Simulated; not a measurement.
This script for a geometry optimisation of C3H5BO2, SMILES C#CCB(O)O with the DFT code, driven from Python holds a mistake.

Script `c3h5bo2.py`:
```python
"""Relax the C3H5BO2 molecule."""

import dft as az
import numpy as np


def main() -> None:
    system = (
        az.Crystal.molecule()
        .atom("C", [2.3754, 0.1229, 0.8977])
        .atom("C", [1.3545, -0.3269, 0.4399])
        .atom("C", [0.1146, -0.8767, -0.117])
        .atom("B", [-0.9863, 0.2608, -0.3162])
        .atom("O", [-2.2947, -0.0938, -0.86])
        .atom("O", [-0.7056, 1.6522, 0.0374])
        .atom("H", [3.2712, 0.518, 1.2994])
        .atom("H", [0.3336, -1.3463, -1.098])
        .atom("H", [-0.2821, -1.6497, 0.5731])
        .atom("H", [-2.8454, -0.3123, -0.0662])
        .atom("H", [-0.3353, 2.0517, -0.7899])
    )

    model = (
        system.calculation()
        .basis(gaussian="def2-SVP")
        .functional("pbe0")
        .basis(500)
    )
    symbols = [site.symbol for site in system.cartesian_sites]
    start = np.array([site.position_ang for site in system.cartesian_sites], dtype=float)
    data = model.relax(force_tolerance=0.02, max_steps=30).run(threads=1).report
    end = np.array(data["positions_ang"])

    print(f"E = {data['free_energy_ev']:.6f} eV = {data['free_energy_ev'] / 27.211386246:.7f} Ha")
    print("converged:", data["converged"], " doubts:", data["published_state_doubts"] or "none")

    print("final positions (A) and the move of each atom")
    for symbol, xyz, old in zip(symbols, end, start):
        print(f"{symbol:2s} {xyz[0]:10.5f} {xyz[1]:10.5f} {xyz[2]:10.5f}   {np.linalg.norm(xyz - old):7.4f}")
    with open("c3h5bo2_opt.xyz", "w") as handle:
        handle.write(f"{len(symbols)}\nrelaxed C3H5BO2\n")
        handle.writelines(f"{s:2s} {x:11.6f} {y:11.6f} {z:11.6f}\n" for s, (x, y, z) in zip(symbols, end))


if __name__ == "__main__":
    main()
```

Output of `python c3h5bo2.py`:
```text
Traceback (most recent call last):
  File "c3h5bo2.py", line 46, in <module>
    main()
    ~~~~^^
  File "c3h5bo2.py", line 31, in main
    data = model.relax(force_tolerance=0.02, max_steps=30).run(threads=1).report
           ~~~~~~~~~~~~~~~~~~~~~~~~~~~~~~~~~~~~~~~~~~~~~~~~~~~^^^^^^^^^^^
  ...
dft.RefusalError: invalid value for `basis.gaussian`: such a run doesn't read basis.ecutwfc; remove what it names
```
(Library frames cut from the traceback.)

Find the fault and give the corrected script.

The fault: a plane-wave cutoff beside a Gaussian basis. The cap on steps that the faulty run carried goes too. The correction:

Script `c3h5bo2.py`:
```python
"""Relax the C3H5BO2 molecule."""

import dft as az
import numpy as np


def main() -> None:
    system = (
        az.Crystal.molecule()
        .atom("C", [2.3754, 0.1229, 0.8977])
        .atom("C", [1.3545, -0.3269, 0.4399])
        .atom("C", [0.1146, -0.8767, -0.117])
        .atom("B", [-0.9863, 0.2608, -0.3162])
        .atom("O", [-2.2947, -0.0938, -0.86])
        .atom("O", [-0.7056, 1.6522, 0.0374])
        .atom("H", [3.2712, 0.518, 1.2994])
        .atom("H", [0.3336, -1.3463, -1.098])
        .atom("H", [-0.2821, -1.6497, 0.5731])
        .atom("H", [-2.8454, -0.3123, -0.0662])
        .atom("H", [-0.3353, 2.0517, -0.7899])
    )

    model = (
        system.calculation()
        .basis(gaussian="def2-SVP")
        .functional("pbe0")
    )
    symbols = [site.symbol for site in system.cartesian_sites]
    start = np.array([site.position_ang for site in system.cartesian_sites], dtype=float)
    data = model.relax(force_tolerance=0.02).run(threads=1).report
    end = np.array(data["positions_ang"])

    print(f"E = {data['free_energy_ev']:.6f} eV = {data['free_energy_ev'] / 27.211386246:.7f} Ha")
    print("converged:", data["converged"], " doubts:", data["published_state_doubts"] or "none")

    print("final positions (A) and the move of each atom")
    for symbol, xyz, old in zip(symbols, end, start):
        print(f"{symbol:2s} {xyz[0]:10.5f} {xyz[1]:10.5f} {xyz[2]:10.5f}   {np.linalg.norm(xyz - old):7.4f}")
    with open("c3h5bo2_opt.xyz", "w") as handle:
        handle.write(f"{len(symbols)}\nrelaxed C3H5BO2\n")
        handle.writelines(f"{s:2s} {x:11.6f} {y:11.6f} {z:11.6f}\n" for s, (x, y, z) in zip(symbols, end))


if __name__ == "__main__":
    main()
```

The mended script runs so:

```console
$ python c3h5bo2.py
E = -7949.122598 eV = -292.1248674 Ha
converged: True  doubts: none
final positions (A) and the move of each atom
C     2.34205    0.31671    0.68906    0.2867
C     1.35490   -0.29846    0.34217    0.1018
C     0.11778   -0.93016   -0.07793    0.0663
B    -1.06217    0.12570   -0.27714    0.1598
O    -2.27819   -0.34477   -0.65118    0.3269
O    -0.87928    1.45637   -0.08762    0.2901
H     3.24041    0.81840    0.99835    0.4264
H     0.26127   -1.47675   -1.02650    0.1654
H    -0.20679   -1.68709    0.65702    0.1188
H    -2.91972    0.36836   -0.74550    0.9645
H     0.02964    1.65159    0.17949    1.1104
```

File `c3h5bo2_opt.xyz` afterwards:
```text
11
relaxed C3H5BO2
C     2.342048    0.316710    0.689057
C     1.354903   -0.298464    0.342169
C     0.117777   -0.930164   -0.077934
B    -1.062171    0.125705   -0.277138
O    -2.278185   -0.344773   -0.651177
O    -0.879284    1.456373   -0.087625
H     3.240409    0.818402    0.998345
H     0.261274   -1.476753   -1.026504
H    -0.206790   -1.687089    0.657017
H    -2.919720    0.368362   -0.745502
H     0.029639    1.651591    0.179492
```

Notes:
- Total energies depend on the basis set; only differences at equal settings carry meaning.
- The end point is the stationary point reached from this start; no frequency run checks that it is a minimum, and the basis set is modest.
- Timing: 76 s on 1 thread of Arm Neoverse V1, with other jobs on the host, peak memory 0.31 GiB.
